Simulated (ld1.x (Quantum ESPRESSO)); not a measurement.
# Pseudopotential generation for Ti: ultrasoft, revPBE

Do these settings give a usable potential? It is generated, then checked for transferability, scattering, ghosts and hardness.

Program: ld1.x (Quantum ESPRESSO) 7.5. Reference atom: revPBE, fully relativistic, spherical and spin-unpolarised. All values are calculated.

### 1 The atom and the settings

Typed settings, in words:

```json
{
  "element": "titanium (Ti, Z = 22)",
  "type": "ultrasoft",
  "frozen core": "[Ar]",
  "valence charge": "4",
  "reference configuration": "3d2 4s0 4p0 (charge +2)",
  "partial waves": "4s (bound, empty): rcut 2.60, rcutus 3.05 bohr; 4s channel at -0.15 Ry: rcut 2.60, rcutus 3.05 bohr; 4p (bound, empty): rcut 1.95, rcutus 2.65 bohr; 4p channel at 1.2 Ry: rcut 1.95, rcutus 2.65 bohr; 3d (bound): rcut 1.20, rcutus 1.65 bohr; 3d channel at -0.6 Ry: rcut 1.20, rcutus 1.65 bohr; 4f channel at 0.3 Ry: rcut 2.35, rcutus 2.90 bohr",
  "local potential": "all-electron potential smoothed inside 1.45 bohr (lloc = -1)",
  "core correction": "a·sin(br)/r model core, default radius (core density twice the valence density)",
  "augmentation charge": "PSQ, inside the norm-conserving radii"
}
```

An earlier all-electron run gives the scale for the radii.

All-electron outer shells of the reference configuration (revPBE, scalar-relativistic, ld1.x):

```tsv
shell	level (eV)	outermost node (bohr)	outermost maximum (bohr)
3p	-54.73	0.37	0.90
3d	-19.58	–	0.97
4s	-16.82	1.23	2.61
4p	-12.43	1.35	3.11
4f	-3.98	–	6.03
```

### 2 Generation

The input, Ti.in:

```
 &input
   title='Ti', zed=22., rel=2, dft='REVPBE', iswitch=3,
   config='[Ar] 3d2 4s0 4p0 4f-2', rel_dist='average',
   nld=7, rlderiv=3.30, eminld=-3.0, emaxld=5.0, deld=0.02
 /
 &inputp
   pseudotype=3, tm=.true., lloc=-1, rcloc=1.45,
   nlcc=.true.,
   which_augfun='PSQ', rmatch_augfun_nc=.true.,
   file_pseudopw='Ti.UPF', file_wfcaegen='ae.wfc', file_wfcncgen='nc.wfc', file_beta='beta', file_chi='chi', file_wfcusgen='us.wfc'
 /
7
4S  1  0   0.00   0.00  2.60  3.05  0.0
4S  1  0   0.00  -0.15  2.60  3.05  0.0
4P  2  1   0.00   0.00  1.95  2.65  0.0
4P  2  1   0.00   1.20  1.95  2.65  0.0
3D  3  2   2.00   0.00  1.20  1.65  0.0
3D  3  2   0.00  -0.60  1.20  1.65  0.0
4F  4  3  -2.00   0.30  2.35  2.90  0.0
 &test
   configts(1)='3d2 4s0 4p0'
 /
```

Started as:

```console
$ ld1.x < Ti.in > Ti.out
```

What the program wrote to Ti.out (without the banner and most projector matrices):

```text
     Program LD1 v.7.5

     !!!!!!!!!!!!!!!!!!! WARNING !!!!!!!!!!!!!!!!!!!!!!!
     Message from routine ld1_readin:
     US requires at least two energies per channel 4F
     !!!!!!!!!!!!!!!!!!!!!!!!!!!!!!!!!!!!!!!!!!!!!!!!!!!

     !!!!!!!!!!!!!!!!!!! WARNING !!!!!!!!!!!!!!!!!!!!!!!
     Message from routine ld1_readin:
     US requires at least two energies per channel 4F
     !!!!!!!!!!!!!!!!!!!!!!!!!!!!!!!!!!!!!!!!!!!!!!!!!!!
     --------------------------- All-electron run ----------------------------

     Ti
     dirac relativistic calculation

     atomic number is 22.00
     dft =REVPBE   lsd =0 sic =0 latt =0  beta=0.20 tr2=1.0E-14
     Exchange-correlation= REVPBE
                           (   1   4   4   4   0   0   0)
     mesh =1177 r(mesh) = 100.37945 a.u. xmin = -7.00 dx = 0.01250
     1 Ry =  13.60569312 eV, c = 137.03599908

     n l j   nl                  e(Ry)          e(Ha)          e(eV)
     Spin orbit split results
     1 0 0.5 1S 1( 2.00)      -359.0284      -179.5142     -4884.8299
     2 0 0.5 2S 1( 2.00)       -40.6286       -20.3143      -552.7809
     2 1 0.5 2P 1( 2.00)       -34.0905       -17.0453      -463.8255
     2 1 1.5 2P 1( 4.00)       -33.6662       -16.8331      -458.0515
     3 0 0.5 3S 1( 2.00)        -5.7734        -2.8867       -78.5510
     3 1 0.5 3P 1( 2.00)        -4.0544        -2.0272       -55.1627
     3 1 1.5 3P 1( 4.00)        -4.0062        -2.0031       -54.5066
     3 2 1.5 3D 1( 0.80)        -1.4417        -0.7208       -19.6150
     3 2 2.5 3D 1( 1.20)        -1.4379        -0.7189       -19.5634
     4 0 0.5 4S 1( 0.00)        -1.2360        -0.6180       -16.8168
     4 1 0.5 4P 1( 0.00)        -0.9164        -0.4582       -12.4686
     4 1 1.5 4P 1( 0.00)        -0.9117        -0.4558       -12.4040
     Averaged results
     1 0     1S 1( 2.00)      -359.0284      -179.5142     -4884.8299
     2 0     2S 1( 2.00)       -40.6286       -20.3143      -552.7809
     2 1     2P 1( 6.00)       -33.8076       -16.9038      -459.9762
     3 0     3S 1( 2.00)        -5.7734        -2.8867       -78.5510
     3 1     3P 1( 6.00)        -4.0222        -2.0111       -54.7253
     3 2     3D 1( 2.00)        -1.4394        -0.7197       -19.5840
     4 0     4S 1( 0.00)        -1.2360        -0.6180       -16.8168
     4 1     4P 1( 0.00)        -0.9133        -0.4566       -12.4255

     final scf error:  5.4E-15 reached in  23 iterations

     Etot =   -1705.880095 Ry,    -852.940048 Ha,  -23209.681082 eV

     Ekin =    1722.561171 Ry,     861.280586 Ha,   23436.638682 eV
     Encl =   -4034.457016 Ry,   -2017.228508 Ha,  -54891.584079 eV
     Eh   =     689.522900 Ry,     344.761450 Ha,    9381.436984 eV
     Exc  =     -83.507151 Ry,     -41.753575 Ha,   -1136.172669 eV

     normalization and overlap integrals

     s(1S/1S) =  1.000000  <r> =   0.0696  <r2> =    0.0065  r(max) =   0.0455
     s(2S/2S) =  1.000000  <r> =   0.3246  <r2> =    0.1247  r(max) =   0.2682
     s(2P/2P) =  1.000000  <r> =   0.2880  <r2> =    0.1024  r(max) =   0.2169
     s(2P/2P) =  1.000000  <r> =   0.2907  <r2> =    0.1042  r(max) =   0.2196
     s(3S/3S) =  1.000000  <r> =   1.0065  <r2> =    1.1678  r(max) =   0.8685
     s(3P/3P) =  1.000000  <r> =   1.0776  <r2> =    1.3656  r(max) =   0.9016
     s(3P/3P) =  1.000000  <r> =   1.0855  <r2> =    1.3855  r(max) =   0.9016
     s(3D/3D) =  1.000000  <r> =   1.4312  <r2> =    2.6199  r(max) =   0.9719
     s(3D/3D) =  1.000000  <r> =   1.4347  <r2> =    2.6325  r(max) =   0.9719
     s(4S/4S) =  1.000000  <r> =   2.9592  <r2> =    9.8892  r(max) =   2.6090
     s(4P/4P) =  1.000000  <r> =   3.4764  <r2> =   13.6695  r(max) =   3.0693
     s(4P/4P) =  1.000000  <r> =   3.4931  <r2> =   13.7984  r(max) =   3.1079

     ------------------------ End of All-electron run ------------------------

     --------------------- Generating US pseudopotential ---------------------

      Generating local potential from pseudized AE potential:
      Matching radius rcloc =   1.4500

      Local pseudo, rcloc= 1.468 Estimated cut-off energy=    10.96 Ry

      Computing core charge for nlcc:

       r > 1.84 : true rho core
       r < 1.84 : rho core = a sin(br)/r    a=   1.74  b=   1.48

      Integrated core pseudo-charge :   2.72

     Fully relativistic calculation: |psi|^2

     Wfc 4S LC norm =  0.99996529 SC norm =  0.00003298 missing  0.00000173

     Wfc 4P LC norm =  0.99997367 SC norm =  0.00002604 missing  0.00000029

     Wfc 4P LC norm =  0.99997384 SC norm =  0.00002268 missing  0.00000347

     Wfc 3D LC norm =  0.99989119 SC norm =  0.00010879 missing  0.00000002

     Wfc 3D LC norm =  0.99989163 SC norm =  0.00010800 missing  0.00000036
      Wfc-us  4S rcutus= 3.031  Estimated cut-off energy=     5.12 Ry
      Wfc-us  4S rcutus= 3.031  Estimated cut-off energy=     7.94 Ry
      Wfc-us  4P rcutus= 2.675  Estimated cut-off energy=    10.09 Ry
      Wfc-us  4P rcutus= 2.675  Estimated cut-off energy=    10.07 Ry
      Wfc-us  4P rcutus= 2.675  Estimated cut-off energy=    14.54 Ry
      Wfc-us  4P rcutus= 2.675  Estimated cut-off energy=    14.45 Ry
      Wfc-us  3D rcutus= 1.664  Estimated cut-off energy=    41.49 Ry
      Wfc-us  3D rcutus= 1.664  Estimated cut-off energy=    41.48 Ry
      Wfc-us  3D rcutus= 1.664  Estimated cut-off energy=    47.78 Ry
      Wfc-us  3D rcutus= 1.664  Estimated cut-off energy=    47.68 Ry
      Wfc-us  4F rcutus= 2.883  Estimated cut-off energy=    17.85 Ry
      Wfc-us  4F rcutus= 2.883  Estimated cut-off energy=    17.85 Ry

     Q pseudized with Bessel functions
     Expected ecutrho=     310.4211 due to l1=  2   l2=  3

     ------------------- End of pseudopotential generation -------------------

     [... the all-electron block is printed once more ...]


     Computing logarithmic derivative in   3.28783
     Computing logarithmic derivative in   3.28783
     Computing the partial wave expansion
     R is outside the sphere for l=    0 j= 0.50
     R is outside the sphere for l=    0 j= 0.50
     R is outside the sphere for l=    1 j= 0.50
     R is outside the sphere for l=    1 j= 0.50
     R is outside the sphere for l=    1 j= 1.50
     R is outside the sphere for l=    1 j= 1.50
     R is outside the sphere for l=    2 j= 1.50
     R is outside the sphere for l=    2 j= 1.50
     R is outside the sphere for l=    2 j= 2.50
     R is outside the sphere for l=    2 j= 2.50
     R is outside the sphere for l=    3 j= 2.50
     R is outside the sphere for l=    3 j= 3.50

     ---------------------- Testing the pseudopotential ----------------------

     Ti
     dirac relativistic calculation

     atomic number is 22.00   valence charge is  4.00
     dft =REVPBE   lsd =0 sic =0 latt =0  beta=0.20 tr2=1.0E-14
     mesh =1177 r(mesh) = 100.37945 xmin = -7.00 dx = 0.01250

     n l  j  nl             e AE (Ry)       e PS (Ry)    De AE-PS (Ry)
     3 2 1.5 3D   1( 0.80)       -1.44167       -1.44167       -0.00000
     3 2 2.5 3D   1( 1.20)       -1.43789       -1.43789        0.00001
     1 0 0.5 4S   1( 0.00)       -1.23601       -1.23601        0.00000
     2 1 0.5 4P   1( 0.00)       -0.91642       -0.91642       -0.00000
     2 1 1.5 4P   1( 0.00)       -0.91167       -0.91168        0.00000

     eps = 3.5E-16  iter =  3

     Etot =   -1705.880095 Ry,    -852.940048 Ha,  -23209.681082 eV
     Etotps =    -7.408541 Ry,      -3.704270 Ha,    -100.798335 eV

     Ekin =       7.231830 Ry,       3.615915 Ha,      98.394064 eV
     Encl =     -16.299892 Ry,      -8.149946 Ha,    -221.771331 eV
     Ehrt =       2.577072 Ry,       1.288536 Ha,      35.062855 eV
     Ecxc =      -4.189407 Ry,      -2.094703 Ha,     -56.999781 eV
     (Ecc =      -2.112299 Ry,      -1.056149 Ha,     -28.739291 eV)
     Epseu=       3.271855 Ry,       1.635928 Ha,      44.515857 eV

     ---------------------- End of pseudopotential test ----------------------
```

Wall time 1.9 s (1 thread, shared host). (Generation and the later configuration tests together.)

(Part 1 of 2 ends here.)
